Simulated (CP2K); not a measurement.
# GFN1-xTB run of CH5ClGaN (SMILES [CH3][Ga]([NH2])[Cl])

What is the vertical electron affinity of CH5ClGaN at GFN1-xTB? 

Program for the calculation: CP2K 2026.2.

1 further run of the same task is left out (it didn't finish).

## (1) Starting point

The species is CH5ClGaN (9 atoms), meant as a singlet with charge 0. SMILES: `[CH3][Ga]([NH2])[Cl]`. Geometry: a GFN2-xTB relaxation, a rough one for these elements and not checked as a minimum.

Bond lengths: C1–Ga2 2.026 Å, Ga2–N3 1.827 Å, Ga2–Cl4 2.089 Å, C1–H5 1.092 Å, C1–H6 1.092 Å, C1–H7 1.091 Å, N3–H8 1.011 Å, N3–H9 1.013 Å. Some angles: C1–Ga2–N3 123.1°, C1–Ga2–Cl4 123.0°, N3–Ga2–Cl4 113.8°, Ga2–C1–H5 109.3°, Ga2–C1–H6 110.3°, Ga2–C1–H7 110.6°, Ga2–N3–H8 125.9°, Ga2–N3–H9 123.0°, H5–C1–H6 108.5°, H5–C1–H7 109.5°.

## (2) The energy at GFN1-xTB

qs.inp

```
&GLOBAL
  PROJECT_NAME qs
  RUN_TYPE ENERGY
  PRINT_LEVEL MEDIUM
&END GLOBAL

&FORCE_EVAL
  METHOD QS
  &DFT
    &QS
      METHOD XTB
      EPS_DEFAULT 1.0E-10
      &XTB
        GFN_TYPE 1
        CHECK_ATOMIC_CHARGES F
      &END XTB
    &END QS
    &POISSON
      PERIODIC NONE
      POISSON_SOLVER ANALYTIC
    &END POISSON
    &SCF
      SCF_GUESS ATOMIC
      EPS_SCF 1.0E-06
      MAX_SCF 50
      &OT
        MINIMIZER DIIS
        PRECONDITIONER FULL_SINGLE_INVERSE
      &END OT
      &OUTER_SCF
        EPS_SCF 1.0E-06
        MAX_SCF 8
      &END OUTER_SCF
    &END SCF
    &PRINT
      &MOMENTS
        PERIODIC F
        REFERENCE COM
        MAX_MOMENT 1
      &END MOMENTS
      &MO_CUBES
        NLUMO 1
        NHOMO -1
        WRITE_CUBE F
      &END MO_CUBES
      &HIRSHFELD OFF
      &END HIRSHFELD
    &END PRINT
  &END DFT
  &SUBSYS
    &CELL
      ABC 17.7 20.1 20.1
      PERIODIC NONE
    &END CELL
    &COORD
      C      8.721395    11.515415     9.062555
      Ga     8.636555     9.557075     9.573795
      N      8.334045     8.983475    11.281785
      Cl     8.819955     8.008075     8.184055
      H      8.524115    11.618635     7.993255
      H      9.713795    11.918755     9.272785
      H      7.986205    12.091925     9.625605
      H      8.310105     9.566785    12.106745
      H      8.396985     8.010345    11.557225
    &END COORD
  &END SUBSYS
&END FORCE_EVAL
```

Launch:

```
OMP_NUM_THREADS=1 cp2k.psmp -i qs.inp -o qs.out
```

The program printed:

```text
CP2K| version string:                                       CP2K version 2026.2
[...]
 GLOBAL| Method name                                                        CP2K
[...]
 GLOBAL| Run type                                                         ENERGY
[...]
                             - Atoms:                                          9
[...]
                             - Spherical basis functions:                     36
[...]
 Number of electrons:                                                         24
[...]
     1 OT DIIS     0.80E-01    0.0     0.08826080       -13.5710623647 -1.36E+01
[...]
    17 OT DIIS     0.80E-01    0.0     0.00000043       -13.6409573329 -1.23E-11
  *** SCF run converged in    17 steps ***
[...]
 TB_DIPOLE| Moment [Debye]          0.09123092       1.20126882       1.13451370
 TB_DIPOLE| Derivative [a.u.]       0.00000000       0.00000000       0.00000000
[...]
 ENERGY| Total FORCE_EVAL ( QS ) energy [hartree]            -13.640957332880133
[...]
```

Run time: 2.1 s. Hardware: 1 thread of AMD EPYC 7R43 (Zen 3), shared host; peak memory 0.19 GiB.

## (3) The doublet anion at the same level

molecule.inp

```
&GLOBAL
 PROJECT molecule
 RUN_TYPE ENERGY
 PRINT_LEVEL MEDIUM
&END
&FORCE_EVAL
 METHOD QUICKSTEP
 &DFT
  CHARGE -1
  MULTIPLICITY 2
  UKS T
  &QS
   METHOD XTB
   EPS_DEFAULT 1.0E-10
   &XTB
    GFN_TYPE 1
    CHECK_ATOMIC_CHARGES F
   &END
  &END
  &POISSON
   PERIODIC NONE
   POISSON_SOLVER ANALYTIC
  &END
  &SCF
   SCF_GUESS ATOMIC
   EPS_SCF 1.0E-06
   MAX_SCF 30
   &OT
    MINIMIZER DIIS
    PRECONDITIONER FULL_SINGLE_INVERSE
   &END
   &OUTER_SCF
    EPS_SCF 1.0E-06
    MAX_SCF 10
   &END
  &END
  &PRINT
   &MOMENTS
    PERIODIC F
    REFERENCE COM
    MAX_MOMENT 1
   &END
   &MO_CUBES
    NLUMO 3
    NHOMO -1
    WRITE_CUBE F
   &END
   &HIRSHFELD OFF
   &END
  &END
 &END
 &SUBSYS
  &CELL
   ABC 17.7 20.1 20.1
   PERIODIC NONE
  &END
  &COORD
   C      8.721395    11.515415     9.062555
   Ga     8.636555     9.557075     9.573795
   N      8.334045     8.983475    11.281785
   Cl     8.819955     8.008075     8.184055
   H      8.524115    11.618635     7.993255
   H      9.713795    11.918755     9.272785
   H      7.986205    12.091925     9.625605
   H      8.310105     9.566785    12.106745
   H      8.396985     8.010345    11.557225
  &END
 &END
&END
```

Launch:

```
OMP_NUM_THREADS=1 cp2k.psmp -i molecule.inp > molecule.out 2>&1
```

The program printed:

```text
CP2K| version string:                                       CP2K version 2026.2
[...]
 GLOBAL| Method name                                                        CP2K
[...]
 GLOBAL| Run type                                                         ENERGY
[...]
                             - Atoms:                                          9
[...]
                             - Spherical basis functions:                     36
[...]
 Number of electrons:                                                         13
[...]
     1 OT DIIS     0.80E-01    0.1     0.03186694       -13.6683948739 -1.37E+01
[...]
    19 OT DIIS     0.80E-01    0.0     0.00000094       -13.7368984341 -6.19E-10
  *** SCF run converged in    19 steps ***
[...]
 TB_DIPOLE| Moment [Debye]          0.02293090      -0.74623852       0.88811107
 TB_DIPOLE| Derivative [a.u.]       0.00000000       0.00000000       0.00000000
[...]
 ENERGY| Total FORCE_EVAL ( QS ) energy [hartree]            -13.736898434104376
[...]
```

Run time: 1.9 s. Hardware: 1 thread of AMD EPYC 7R43 (Zen 3), shared host; peak memory 0.19 GiB.

## (4) Results

At GFN1-xTB:

| quantity | value |
| --- | --- |
| singlet CH5ClGaN: total energy | -13.64096 Eh |
| singlet CH5ClGaN: dipole moment (from atomic charges alone) | 1.65 D |
| singlet CH5ClGaN: HOMO energy | -10.64 eV |
| singlet CH5ClGaN: dispersion energy | -6.78 kJ/mol |
| doublet anion: total energy | -13.73690 Eh |
| doublet anion: HOMO energy (highest over α and β) | 0.08 eV |
| doublet anion: dispersion energy | -6.78 kJ/mol |
| vertical electron affinity (to the doublet anion) | 2.611 eV |

What this shows: A minimal valence basis can't be trusted even for the sign of an electron affinity. xTB total energies overstate such differences by several eV unless an empirical shift is taken off; none is applied here. The dipole (singlet CH5ClGaN) comes from point charges on the atoms alone, without atomic dipoles, so it is partial. The HOMO (doublet anion) lies at positive energy, 0.08 eV: the electron is unbound at this level or held by a compact basis; values depend on the basis.
